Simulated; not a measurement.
# Ionising uranium step by step, U⁴⁶⁺ to U⁶⁸⁺

One table from this session's results is given with a row withheld; the runs are named, their logs left out.

Program: a radial shooting solver on a logarithmic mesh, Libxc functionals. Level of theory: scalar-relativistic Kohn-Sham, SCAN, spin-polarised, spherical densities, finite nucleus; open shells are filled with parallel spins first. These are calculated values, not measurements, unless marked.

**The atom as given**

- element: uranium (Z = 92)
- charges: 46 to 68
- first configuration: [Kr] 4d10
- last configuration: [Ar] 3d6

Outer shells as boxes (Hund's rule):

U⁴⁶⁺
```
[Kr] core
4d [↑↓][↑↓][↑↓][↑↓][↑↓]
```

U⁶⁸⁺
```
[Ar] core
3d [↑↓][↑ ][↑ ][↑ ][↑ ]
```

Set-up of the first run:

Input:

```text
Z 92
configuration [Kr] 4d10
relativity scalar-relativistic
functional scan,scan
spin polarised
nucleus finite rms 5.8571 fm
c 137.035999084
```

Among the steps run: U⁴⁶⁺, [Kr] 4d10.

One of the session's tables, all rows but one given; the rest of the session is left out.

Radial moments (bohr):

| level | <r> | outermost maximum (interpolated) | 90 % within | nodes |
| --- | --- | --- | --- | --- |
| 2s | 0.05731 | 0.0483 | 0.0895 | 1 |
| 2p | 0.05340 | 0.0413 | 0.0874 | 0 |
| 3s | 0.1468 | 0.136 | 0.215 | 2 |
| 3p | 0.1507 | 0.139 | 0.225 | 1 |
| 3d | 0.1370 | 0.114 | 0.211 | 0 |
| 4s | 0.3018 | 0.294 | 0.428 | 3 |
| 4p | 0.3179 | 0.310 | 0.454 | 2 |
| 4d | ? | ? | ? | ? |

Q: Estimate the row for 4d from the others.

The run gave: <r>: 0.3186; outermost maximum (interpolated): 0.307; 90 % within: 0.464; nodes: 1. In the column «<r>» it is the highest.

Caveats from the session: Open shells are spherical and high-spin; term and fine-structure splittings are not resolved.

Time and hardware: 23 timed runs behind this took 0.17 to 2 s of wall time each (median 0.23 s), on one thread (processor not recorded).
